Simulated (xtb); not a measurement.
**A workflow on Si2H3Cl2F (SMILES F[SiH](Cl)[SiH2]Cl)**

Aim: a geometry optimisation (singlet Si2H3Cl2F, GFN2-xTB), then a structure relaxation (singlet Si2H3Cl2F, GFN2-xTB), then a reaction path (singlet Si2H3Cl2F, GFN2-xTB) of Cl2FH3Si2. 

The calculation is run with xtb 6.7.1 later snapshot.

1 further run of the same task is left out (set aside as unsound or not needed).

## 1. The molecule

Si2H3Cl2F: 8 atoms, total charge 0, spin state singlet. SMILES: `F[SiH](Cl)[SiH2]Cl`. The shape is that of a GFN2-xTB optimisation. This is one conformer, not always the lowest. The run starts from this shape.

Bond lengths: F1–Si2 1.615 Å, Si2–Cl3 2.010 Å, Si2–Si4 2.310 Å, Si4–Cl5 2.017 Å, Si2–H6 1.456 Å, Si4–H7 1.465 Å, Si4–H8 1.466 Å. Some angles: F1–Si2–Cl3 105.2°, F1–Si2–Si4 104.2°, Cl3–Si2–Si4 115.2°, Si2–Si4–Cl5 110.6°, F1–Si2–H6 101.7°, Cl3–Si2–H6 108.3°, Si4–Si2–H6 120.2°, Si2–Si4–H7 111.0°, Si2–Si4–H8 114.0°, Cl5–Si4–H7 106.9°.

## 2. A geometry optimisation at GFN2-xTB (ALPB hexane) (run 1)

File geom.xyz:

```xyz
8

F      0.73233000    -1.34789000     1.59351000
Si     0.67582000     0.11339000     0.90812000
Cl    -0.11817000     1.31986000     2.30616000
Si    -0.62416000    -0.19496000    -0.97679000
Cl    -0.65607000     1.47999000    -2.09998000
H      2.09033000     0.43372000     0.77757000
H     -0.08077000    -1.26208000    -1.82000000
H     -2.01930000    -0.54203000    -0.68858000
```

Started as:

```bash
$ xtb geom.xyz --chrg 0 --alpb hexane --gfn 2 -o tight --parallel 1 > out.txt
```

Standard output:

```text
* xtb version 6.7.1
   ID    Z sym.   atoms
    1    9 F      1
    2   14 Si     2, 4
    3   17 Cl     3, 5
    4    1 H      6-8

           -------------------------------------------------
          |                Calculation Setup                |
           -------------------------------------------------

          program call               : xtb geom.xyz --chrg 0 --alpb hexane --gfn 2 -o tight --parallel 1
          coordinate file            : geom.xyz
          omp threads                :                     1

           -------------------------------------------------
          |                 G F N 2 - x T B                 |
           -------------------------------------------------

      * Hamiltonian:
        H0-scaling (s, p, d)           1.850000    2.230000    2.230000
        zeta-weighting                 0.500000
      * Dispersion:
        s8                             2.700000
        a1                             0.520000
        a2                             5.000000
        s9                             5.000000
      * Repulsion:
        kExp                           1.500000    1.000000
        rExp                           1.000000
      * Coulomb:
        alpha                          2.000000
        third order                    shell-resolved
        anisotropic                    true
        a3                             3.000000
        a5                             4.000000
        cn-shift                       1.200000
        cn-exp                         4.000000
        max-rad                        5.000000

      * Solvation model:               ALPB
        Solvent                        hexane
        Parameter file                 internal GFN2-xTB/ALPB
        Dielectric constant                1.8800E+00
        Reference state                gsolv [1 M gas/solution]
        Free energy shift                  4.8134E-03 Eh       3.0204E+00 kcal/mol
        Temperature                        2.9815E+02 K
        Density                            6.6000E-01 kg/L
        Solvent mass                       8.6180E+01 g/mol
        Interaction kernel             P16
        Born radius scaling (c1)           1.1040E+00
        Born radii integrator          GBOBC
        Born offset                        0.0000E+00 a0       0.0000E+00 AA
        H-bond correction              false
        Ion screening                  false
        Surface tension                    1.0000E-05 Eh       1.5569E+01 dyn/cm
        Grid points                               230 per atom

          ...................................................
          :                      SETUP                      :
          :.................................................:
          :  # basis functions                  47          :
          :  # atomic orbitals                  43          :
          :  # shells                           17          :
          :  # electrons                        32          :
          :  max. iterations                   250          :
          :  Hamiltonian                  GFN2-xTB          :
          :  restarted?                      false          :
          :  GBSA solvation                   true          :
          :  PC potential                    false          :
          :  electronic temp.          300.0000000     K    :
          :  accuracy                    1.0000000          :
          :  -> integral cutoff          0.2500000E+02      :
          :  -> integral neglect         0.1000000E-07      :
          :  -> SCF convergence          0.1000000E-05 Eh   :
          :  -> wf. convergence          0.1000000E-03 e    :
          :  Broyden damping             0.4000000          :
          :  net charge                          0          :
          :  unpaired electrons                  0          :
          ...................................................

 iter      E             dE          RMSdq      gap      omega  full diag
   1    -18.9428240 -0.189428E+02  0.830E+00    4.79       0.0  T
   2    -19.0354195 -0.925955E-01  0.391E+00    4.26       1.0  T
   3    -19.0388540 -0.343450E-02  0.247E+00    4.41       1.0  T
[... 12 lines of this table left out ...]
  16    -19.0405482 -0.867839E-09  0.370E-04    4.41      95.6  T

   *** convergence criteria satisfied after 16 iterations ***

         #    Occupation            Energy/Eh            Energy/eV
      -------------------------------------------------------------
         1        2.0000           -1.0691588             -29.0933
       ...           ...                  ...                  ...
        10        2.0000           -0.4685413             -12.7497
        11        2.0000           -0.4635448             -12.6137
        12        2.0000           -0.4561339             -12.4120
[... 8 lines of this table left out ...]
        21                         -0.1528148              -4.1583
       ...                                ...                  ...
        43                          0.9380532              25.5257
      -------------------------------------------------------------
                  HL-Gap            0.1622200 Eh            4.4142 eV
             Fermi-level           -0.3169142 Eh           -8.6237 eV

[... 12 lines left out ...]
         :: total energy             -18.980211446408 Eh    ::
[... 38 lines left out ...]
          :   energy convergence         0.1000000E-05 Eh   :
          :   grad. convergence          0.8000000E-03 Eh/α :
[... 26 lines left out ...]
 * total energy  :   -18.9802114 Eh     change       -0.5621459E-09 Eh
[... 16 lines left out ...]
 * total energy  :   -18.9803358 Eh     change       -0.1243448E-03 Eh
[... 16 lines left out ...]
 * total energy  :   -18.9803491 Eh     change       -0.1328918E-04 Eh
[... 16 lines left out ...]
 * total energy  :   -18.9803533 Eh     change       -0.4241896E-05 Eh
[... 16 lines left out ...]
 * total energy  :   -18.9803567 Eh     change       -0.3386402E-05 Eh
[... 16 lines left out ...]
 * total energy  :   -18.9803591 Eh     change       -0.2345752E-05 Eh
[... 16 lines left out ...]
 * total energy  :   -18.9803610 Eh     change       -0.1957775E-05 Eh
[... 17 lines left out ...]
 * total energy  :   -18.9803631 Eh     change       -0.2059812E-05 Eh
[... 17 lines left out ...]
 * total energy  :   -18.9803649 Eh     change       -0.1833602E-05 Eh
[... 17 lines left out ...]
 * total energy  :   -18.9803667 Eh     change       -0.1750300E-05 Eh
[... 16 lines left out ...]
 * total energy  :   -18.9803683 Eh     change       -0.1644967E-05 Eh
[... 16 lines left out ...]
 * total energy  :   -18.9803699 Eh     change       -0.1598608E-05 Eh
[... 16 lines left out ...]
 * total energy  :   -18.9803714 Eh     change       -0.1481888E-05 Eh
[... 16 lines left out ...]
 * total energy  :   -18.9803727 Eh     change       -0.1351772E-05 Eh
[... 15 lines left out ...]
 * total energy  :   -18.9803740 Eh     change       -0.1232046E-05 Eh
[... 15 lines left out ...]
 * total energy  :   -18.9803751 Eh     change       -0.1153854E-05 Eh
[... 15 lines left out ...]
 * total energy  :   -18.9803762 Eh     change       -0.1121162E-05 Eh
[... 15 lines left out ...]
 * total energy  :   -18.9803773 Eh     change       -0.1098184E-05 Eh
[... 15 lines left out ...]
 * total energy  :   -18.9803784 Eh     change       -0.1068541E-05 Eh
[... 15 lines left out ...]
 * total energy  :   -18.9803794 Eh     change       -0.1021478E-05 Eh
[... 26 lines left out ...]
 * total energy  :   -18.9803804 Eh     change       -0.9598351E-06 Eh
[... 4 lines left out ...]
   *** GEOMETRY OPTIMIZATION CONVERGED AFTER 21 ITERATIONS ***
[... 2 lines left out ...]
 total energy gain   :        -0.0001689 Eh       -0.1060 kcal/mol
[... 15 lines left out ...]
 final structure:
[... 31 lines left out ...]
          |                Final Singlepoint                |
[... 18 lines left out ...]
          :  -> SCF convergence          0.1000000E-05 Eh   :
          :  -> wf. convergence          0.1000000E-03 e    :
[... 10 lines left out ...]
   *** convergence criteria satisfied after 3 iterations ***
[... 16 lines left out ...]
 SCC (total)                   0 d,  0 h,  0 min,  0.004 sec
 SCC setup                      ...        0 min,  0.000 sec (  2.410%)
 Dispersion                     ...        0 min,  0.000 sec (  0.374%)
 classical contributions        ...        0 min,  0.000 sec (  0.114%)
 integral evaluation            ...        0 min,  0.001 sec ( 24.871%)
 iterations                     ...        0 min,  0.001 sec ( 27.760%)
 molecular gradient             ...        0 min,  0.001 sec ( 42.294%)
 printout                       ...        0 min,  0.000 sec (  1.909%)

         :::::::::::::::::::::::::::::::::::::::::::::::::::::
         ::                     SUMMARY                     ::
         :::::::::::::::::::::::::::::::::::::::::::::::::::::
         :: total energy             -18.980380389302 Eh    ::
         :: w/o Gsasa/hb/shift       -18.977429264481 Eh    ::
         :: gradient norm              0.000094436361 Eh/a0 ::
         :: HOMO-LUMO gap              4.380751815120 eV    ::
         ::.................................................::
         :: SCC energy               -19.038433505008 Eh    ::
         :: -> isotropic ES            0.051565854222 Eh    ::
         :: -> anisotropic ES         -0.003594198686 Eh    ::
         :: -> anisotropic XC         -0.001204666010 Eh    ::
         :: -> dispersion             -0.006493155839 Eh    ::
         :: -> Gsolv                  -0.007359364019 Eh    ::
         ::    -> Gelec               -0.004408239199 Eh    ::
         ::    -> Gsasa               -0.007764480640 Eh    ::
         ::    -> Ghb                  0.000000000000 Eh    ::
         ::    -> Gshift               0.004813355820 Eh    ::
         :: repulsion energy           0.058053115706 Eh    ::
         :: add. restraining           0.000000000000 Eh    ::
         :: total charge               0.000000000000 e     ::
         :::::::::::::::::::::::::::::::::::::::::::::::::::::

           -------------------------------------------------
          |                Property Printout                |
           -------------------------------------------------

    * Orbital Energies and Occupations

         #    Occupation            Energy/Eh            Energy/eV
      -------------------------------------------------------------
         1        2.0000           -1.0681148             -29.0649
       ...           ...                  ...                  ...
         4        2.0000           -0.7418572             -20.1870
         5        2.0000           -0.6420309             -17.4706
         6        2.0000           -0.5278645             -14.3639
[... 20 lines of this table left out ...]
        27                          0.0053086               0.1445
       ...                                ...                  ...
        43                          0.9279831              25.2517
      -------------------------------------------------------------
                  HL-Gap            0.1609897 Eh            4.3808 eV
             Fermi-level           -0.3193992 Eh           -8.6913 eV

     #   Z          covCN         q      C6AA      α(0)
     1   9          0.705    -0.293    12.249     4.133
     2  14          3.372     0.522   109.140    20.720
     3  17          0.804    -0.262   107.357    15.850
[... 4 lines of this table left out ...]
     8   1          0.917    -0.042     3.897     3.087

 Mol. C6AA /au·bohr⁶  :       2511.439905
 Mol. C8AA /au·bohr⁸  :     114751.845584
 Mol. α(0) /au        :         85.120050

Wiberg/Mayer (AO) data.
largest (>0.10) Wiberg bond orders for each atom

 ---------------------------------------------------------------------------
     #   Z sym  total        # sym  WBO       # sym  WBO       # sym  WBO
 ---------------------------------------------------------------------------
     1   9      1.163 --     2      1.086
     2  14      3.948 --     3      1.093     1      1.086     6      0.881
                             4      0.790
     3  17      1.196 --     2      1.093
     4  14      3.741 --     5      1.080     7      0.894     8      0.888
                             2      0.790
     5  17      1.159 --     4      1.080
     6   1      0.999 --     2      0.881
     7   1      0.997 --     4      0.894
     8   1      0.998 --     4      0.888
 ---------------------------------------------------------------------------

Topologies differ in total number of bonds
Writing topology from bond orders to xtbtopo.mol

molecular dipole:
                 x           y           z       tot (Debye)
 q only:        0.146      -0.587      -0.594
   full:        0.104      -0.215      -0.398       1.181
molecular quadrupole (traceless):
                xx          xy          yy          xz          yz          zz
 q only:        7.429       3.412      -0.463      -0.953       3.985      -6.966
  q+dip:        7.586       3.422      -2.172      -1.216       4.741      -5.414
   full:        6.031       2.910      -1.643      -1.131       4.039      -4.388

           -------------------------------------------------
          |                Geometry Summary                 |
           -------------------------------------------------

      molecular mass/u    :      149.0990980
   center of mass at/Å    :       -0.0703776       0.4497829       0.2206148
  moments of inertia/u·Å² :        0.1651810E+03   0.5104104E+03   0.6259787E+03
rotational constants/cm⁻¹ :        0.1020555E+00   0.3302760E-01   0.2693004E-01

 * 7 selected distances

     #   Z          #   Z                                           value/Å
     1   9          2  14                                         1.6201167
     2  14          3  17                                         2.0227772
     2  14          4  14                                         2.3124014 (max)
     4  14          5  17                                         2.0316494
     2  14          6   1                                         1.4566426 (min)
     4  14          7   1                                         1.4656036
     4  14          8   1                                         1.4673636

 * 4 distinct bonds (by element types)

   Z      Z             #   av. dist./Å        max./Å        min./Å
   1 H   14 Si          3     1.4632033     1.4673636     1.4566426
   9 F   14 Si          1     1.6201167     1.6201167     1.6201167
  14 Si  14 Si          1     2.3124014     2.3124014     2.3124014
  14 Si  17 Cl          2     2.0272133     2.0316494     2.0227772

optimized geometry written to: xtbopt.xyz

           -------------------------------------------------
          | TOTAL ENERGY              -18.980380389302 Eh   |
          | GRADIENT NORM               0.000094436361 Eh/α |
          | HOMO-LUMO GAP               4.380751815120 eV   |
           -------------------------------------------------

------------------------------------------------------------------------
------------------------------------------------------------------------
 total:
 * wall-time:     0 d,  0 h,  0 min,  0.112 sec
 *  cpu-time:     0 d,  0 h,  0 min,  0.112 sec
 * ratio c/w:     1.000 speedup
 SCF:
 * wall-time:     0 d,  0 h,  0 min,  0.008 sec
 *  cpu-time:     0 d,  0 h,  0 min,  0.008 sec
 * ratio c/w:     1.000 speedup
 ANC optimizer:
 * wall-time:     0 d,  0 h,  0 min,  0.097 sec
 *  cpu-time:     0 d,  0 h,  0 min,  0.097 sec
 * ratio c/w:     1.000 speedup
```

Standard error:

```text
normal termination of xtb
```

Wall time 0.12 s (1 thread of Arm Neoverse V2, shared host).

Steps, from the record of the run:

```
step  energy from the first frame kept (eV)
   0                                 0.0000
   1                                -0.0034
   2                                -0.0037
   3                                -0.0039
   4                                -0.0040
   5                                -0.0040
   6                                -0.0041
   7                                -0.0041
   8                                -0.0042
   9                                -0.0042
  10                                -0.0043
  11                                -0.0043
  12                                -0.0044
  13                                -0.0044
  14                                -0.0044
  15                                -0.0045
  16                                -0.0045
  17                                -0.0045
  18                                -0.0045
  19                                -0.0046
  20                                -0.0046
```

After the run. Bond lengths: F1–Si2 1.620 Å, Si2–Cl3 2.023 Å, Si2–Si4 2.312 Å, Si4–Cl5 2.032 Å, Si2–H6 1.457 Å, Si4–H7 1.466 Å, Si4–H8 1.467 Å. Some angles: F1–Si2–Cl3 104.4°, F1–Si2–Si4 104.6°, Cl3–Si2–Si4 115.0°, Si2–Si4–Cl5 110.6°, F1–Si2–H6 101.5°, Cl3–Si2–H6 107.4°, Si4–Si2–H6 121.6°, Si2–Si4–H7 111.1°, Si2–Si4–H8 114.3°, Cl5–Si4–H7 106.3°.

[end of part 1 of 2]
